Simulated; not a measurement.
# TaCuN2: the cost of one run

Computed with an electronic-structure code (DFT r²SCAN+U (U_eff = 3 eV on Cu d, Ta d), plane waves, PAW, no spin–orbit coupling unless a run says so, unless a step's input says otherwise).

## Step 1: The structure to begin with

It takes space group R-3m (No. 166, trigonal). The conventional cell has a = 3.136 Å, b = 3.136 Å, c = 17.438 Å, α = 90.00°, β = 90.00°, γ = 120.00°. Around Ta (site symmetry -3m) lie 6 N at 1.99 Å. Cu (site symmetry -3m) has 2 N at 2.08 Å in its first shell of neighbours. Around N (site symmetry 3m) lie 3 Ta at 1.99 Å and 1 Cu at 2.08 Å.

Coordinates:

```
CELL_PARAMETERS angstrom
1.56800 0.90529 5.81267
-1.56800 0.90529 5.81267
0.00000 -3.62114 11.62534
ATOMIC_POSITIONS crystal
Ta 0.50000 0.50000 0.25000
Cu 0.00000 0.00000 0.00000
N 0.11900 0.11900 0.05950
N 0.88100 0.88100 0.44050
Ta 0.50000 0.50000 0.75000
Cu 0.00000 0.00000 0.50000
N 0.11900 0.11900 0.55950
N 0.88100 0.88100 0.94050
```

Magnetic order typed: antiferromagnetic, doubled cell 0 0 1/2.

An earlier series on this cell reached its lowest free state from «random orbitals: single harmonics, first filling», perhaps among other starts (it ended with site moments under 0.05 μB).

## Step 2: Random orbitals: single harmonics, second filling

Contents of input.yaml:

```yaml
crystal:
  lattice:
    - [1.56800068, 0.90528562, 5.81266905]
    - [-1.56800068, 0.90528562, 5.81266905]
    - [0.0, -3.62114246, 11.6253381]
  atoms:
    - { symbol: Ta, position: [0.5, 0.5, 0.25], spin: 1.0 }
    - { symbol: Cu, position: [0.0, 0.0, 0.0], spin: 1.0 }
    - { symbol: "N", position: [0.119, 0.119, 0.0595] }
    - { symbol: "N", position: [0.881, 0.881, 0.4405] }
    - { symbol: Ta, position: [0.5, 0.5, 0.75], spin: -1.0 }
    - { symbol: Cu, position: [0.0, 0.0, 0.5], spin: -1.0 }
    - { symbol: "N", position: [0.119, 0.119, 0.5595] }
    - { symbol: "N", position: [0.881, 0.881, 0.9405] }
basis:
  ecutwfc: 500
  ecutrho_ratio: 4
kpoints:
  mp_grid: { grid: [7, 7, 4] }
hamiltonian:
  xc: r2scan
  hubbard:
    sites:
      - { site: 0, l: d, u_eff: 3.0, starting_ns: [{ spin: up, occupation_matrix: s0up }, { spin: down, occupation_matrix: s0down }] }
      - { site: 1, l: d, u_eff: 3.0, starting_ns: [{ spin: up, occupation_matrix: s1up }, { spin: down, occupation_matrix: s1down }] }
      - { site: 4, l: d, u_eff: 3.0, starting_ns: [{ spin: up, occupation_matrix: s4up }, { spin: down, occupation_matrix: s4down }] }
      - { site: 5, l: d, u_eff: 3.0, starting_ns: [{ spin: up, occupation_matrix: s5up }, { spin: down, occupation_matrix: s5down }] }
    occupation_matrices:
      s0up:
        matrix:
          - [0.02, 0.0, 0.0, 0.0, 0.0]
          - [0.0, 0.97, 0.0, 0.0, 0.0]
          - [0.0, 0.0, 0.02, 0.0, 0.0]
          - [0.0, 0.0, 0.0, 0.02, 0.0]
          - [0.0, 0.0, 0.0, 0.0, 0.02]
      s0down:
        matrix:
          - [0.02, 0.0, 0.0, 0.0, 0.0]
          - [0.0, 0.02, 0.0, 0.0, 0.0]
          - [0.0, 0.0, 0.02, 0.0, 0.0]
          - [0.0, 0.0, 0.0, 0.02, 0.0]
          - [0.0, 0.0, 0.0, 0.0, 0.02]
      s1up:
        matrix:
          - [0.97, 0.0, 0.0, 0.0, 0.0]
          - [0.0, 0.97, 0.0, 0.0, 0.0]
          - [0.0, 0.0, 0.97, 0.0, 0.0]
          - [0.0, 0.0, 0.0, 0.97, 0.0]
          - [0.0, 0.0, 0.0, 0.0, 0.97]
      s1down:
        matrix:
          - [0.97, 0.0, 0.0, 0.0, 0.0]
          - [0.0, 0.97, 0.0, 0.0, 0.0]
          - [0.0, 0.0, 0.02, 0.0, 0.0]
          - [0.0, 0.0, 0.0, 0.97, 0.0]
          - [0.0, 0.0, 0.0, 0.0, 0.97]
      s4up:
        matrix:
          - [0.02, 0.0, 0.0, 0.0, 0.0]
          - [0.0, 0.02, 0.0, 0.0, 0.0]
          - [0.0, 0.0, 0.02, 0.0, 0.0]
          - [0.0, 0.0, 0.0, 0.02, 0.0]
          - [0.0, 0.0, 0.0, 0.0, 0.02]
      s4down:
        matrix:
          - [0.02, 0.0, 0.0, 0.0, 0.0]
          - [0.0, 0.97, 0.0, 0.0, 0.0]
          - [0.0, 0.0, 0.02, 0.0, 0.0]
          - [0.0, 0.0, 0.0, 0.02, 0.0]
          - [0.0, 0.0, 0.0, 0.0, 0.02]
      s5up:
        matrix:
          - [0.97, 0.0, 0.0, 0.0, 0.0]
          - [0.0, 0.02, 0.0, 0.0, 0.0]
          - [0.0, 0.0, 0.97, 0.0, 0.0]
          - [0.0, 0.0, 0.0, 0.97, 0.0]
          - [0.0, 0.0, 0.0, 0.0, 0.97]
      s5down:
        matrix:
          - [0.97, 0.0, 0.0, 0.0, 0.0]
          - [0.0, 0.97, 0.0, 0.0, 0.0]
          - [0.0, 0.0, 0.97, 0.0, 0.0]
          - [0.0, 0.0, 0.0, 0.97, 0.0]
          - [0.0, 0.0, 0.0, 0.0, 0.97]
    ns_hold: { iters: 5 }
scf:
  occupations: { method: gaussian, width: 0.05 }
  lower_state_search: "off"
  max_iter: 150
output:
  forces: true
  stress: true
  eigenvalues: true
  populations: true
  hubbard:
    sites:
      - { site: 0, l: d }
      - { site: 1, l: d }
      - { site: 4, l: d }
      - { site: 5, l: d }
magnetization:
  spin_polarized: true
```

The typed matrices put 0.97 on the chosen orbitals and 0.02 on the others, and are held for 5 cycles.

Command:

```console
> dft run input.yaml --threads 8 --pin off --max-ram 12288MiB --backend cpu --events-out ev --progress --plain --runs-dir out
```

**Question.** How long does this run take on 8 threads of Arm Neoverse V1, shared host, and how much memory does it need?

About 58 s, with a peak of 1.3 GiB.
